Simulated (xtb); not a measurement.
**GFN1-xTB run of GeHClF (SMILES [F][GeH][Cl])**


The results are computed with xtb 6.7.1.

3 further runs of the same task are left out: 3 set aside as unsound or not needed.

## (1) The structure to begin with

GeHClF: 4 atoms, total charge 0, spin state doublet. As SMILES, `[F][GeH][Cl]`. Geometry: optimised at GFN2-xTB.

Bond lengths: F1–Ge2 1.812 Å, Ge2–Cl3 2.146 Å, Ge2–H4 1.651 Å. Angles: F1–Ge2–Cl3 101.1°, F1–Ge2–H4 93.2°, Cl3–Ge2–H4 106.9°.

## (2) The energy at GFN1-xTB

detailed.inp

```
$chrg 0
$spin 1
$end
```

coord

```
$coord angs
     0.4194700    -0.5511900     1.4335600  F
     0.5593800    -0.1483900    -0.3278100  Ge
    -1.3361100    -0.8352600    -1.0621300  Cl
     0.4126600     1.4745300    -0.0638200  H
$end
```

The run is started by

```bash
$ xtb coord --input detailed.inp --gfn 1 --norestart > run.log 2> xtb.err
```

The log of the run (excerpt; [...] marks lines left out):

```text
* xtb version 6.7.1
[...]
          :  # basis functions                  26          :
[...]
          :  # electrons                        19          :
[...]
          :  Hamiltonian                  GFN1-xTB          :
[...]
          :  net charge                          0          :
          :  unpaired electrons                  1          :
[...]
   *** convergence criteria satisfied after 10 iterations ***
[...]
         ::                     SUMMARY                     ::
         :::::::::::::::::::::::::::::::::::::::::::::::::::::
         :: total energy             -11.618949627879 Eh    ::
         :: gradient norm              0.050065448696 Eh/a0 ::
         :: HOMO-LUMO gap              4.800898358139 eV    ::
         ::.................................................::
         :: SCC energy               -11.626907860476 Eh    ::
         :: -> electrostatic           0.033414598980 Eh    ::
         :: repulsion energy           0.008878646030 Eh    ::
         :: dispersion energy         -0.000920413434 Eh    ::
         :: halogen bond corr.         0.000000000000 Eh    ::
         :: add. restraining           0.000000000000 Eh    ::
         :: total charge               0.000000000000 e     ::
         :::::::::::::::::::::::::::::::::::::::::::::::::::::
[...]
        10        1.0000           -0.3847871             -10.4706 (HOMO)
        11                         -0.2083574              -5.6697 (LUMO)
[...]
     #   Z sym  total        # sym  WBO       # sym  WBO       # sym  WBO
 ---------------------------------------------------------------------------
     1   9 F    1.112 --     2 Ge   1.022
     2  32 Ge   3.278 --     3 Cl   1.362     1 F    1.022     4 H    0.893
     3  17 Cl   1.459 --     2 Ge   1.362
     4   1 H    0.990 --     2 Ge   0.893
 ---------------------------------------------------------------------------
[...]
          | TOTAL ENERGY              -11.618949627879 Eh   |
          | GRADIENT NORM               0.050065448696 Eh/α |
          | HOMO-LUMO GAP               4.800898358139 eV   |
           -------------------------------------------------
[...]
```

Standard error:

```text
normal termination of xtb
```

Wall time 0.086 s (1 thread of Intel Xeon Platinum 8488C (Sapphire Rapids), shared host).

## (3) A single-point energy at GFN1-xTB (ddCOSMO methanol)

coord is that of step 2.

The run is started by

```bash
$ xtb coord --norestart --gfn 1 -u 1 --cosmo methanol > coord.out
```

The log of the run (excerpt; [...] marks lines left out):

```text
* xtb version 6.7.1
[...]
      * Solvation model:               COSMO
        Solvent                        methanol
[...]
        Solvent mass                       3.2040E+01 g/mol
[...]
          :  # basis functions                  26          :
[...]
          :  # electrons                        19          :
[...]
          :  Hamiltonian                  GFN1-xTB          :
[...]
          :  net charge                          0          :
          :  unpaired electrons                  1          :
[...]
   *** convergence criteria satisfied after 9 iterations ***
[...]
         ::                     SUMMARY                     ::
         :::::::::::::::::::::::::::::::::::::::::::::::::::::
         :: total energy             -11.637398155015 Eh    ::
         :: total w/o Gsasa/hb       -11.624677772385 Eh    ::
         :: gradient norm              0.049577747736 Eh/a0 ::
         :: HOMO-LUMO gap              4.785864162845 eV    ::
         ::.................................................::
         :: SCC energy               -11.645356387612 Eh    ::
         :: -> electrostatic           0.041625782270 Eh    ::
         :: -> Gsolv                  -0.019243141915 Eh    ::
         ::    -> Gelec               -0.006522759284 Eh    ::
         ::    -> Gsasa               -0.012720382631 Eh    ::
         ::    -> Ghb                  0.000000000000 Eh    ::
         ::    -> Gshift               0.000000000000 Eh    ::
         :: repulsion energy           0.008878646030 Eh    ::
         :: dispersion energy         -0.000920413434 Eh    ::
         :: halogen bond corr.         0.000000000000 Eh    ::
[...]
        10        1.0000           -0.3839447             -10.4477 (HOMO)
        11                         -0.2080674              -5.6618 (LUMO)
[...]
          | TOTAL ENERGY              -11.637398155015 Eh   |
          | GRADIENT NORM               0.049577747736 Eh/α |
          | HOMO-LUMO GAP               4.785864162845 eV   |
           -------------------------------------------------
[...]
```

Standard error:

```text
normal termination of xtb
```

Wall time 0.1 s (1 thread of Intel Xeon Platinum 8488C (Sapphire Rapids), shared host).

## (4) What came out

At GFN1-xTB:

| quantity | value |
| --- | --- |
| gas phase: total energy | -11.61895 Eh |
| gas phase: dipole moment | 3.21 D |
| gas phase: HOMO energy (partly filled) | -10.47 eV |
| gas phase: LUMO energy | -5.67 eV |
| gas phase: dispersion energy | -2.42 kJ/mol |
| ddCOSMO, methanol: total energy | -11.63740 Eh |
| ddCOSMO, methanol: dipole moment | 3.44 D |
| ddCOSMO, methanol: HOMO energy (partly filled) | -10.45 eV |
| ddCOSMO, methanol: LUMO energy | -5.66 eV |
| ddCOSMO, methanol: dispersion energy | -2.42 kJ/mol |
| ddCOSMO, methanol: solvent term in the energy | -50.5 kJ/mol |
| energy change from gas to solvent at fixed shape | -0.502 eV |

**Reading.** The solvent model (ddCOSMO, methanol) lowers the energy by 0.50 eV (−11.6 kcal/mol) at the same shape. Mulliken charges (gas phase) run from -0.35 on F1 to +0.47 on Ge2.
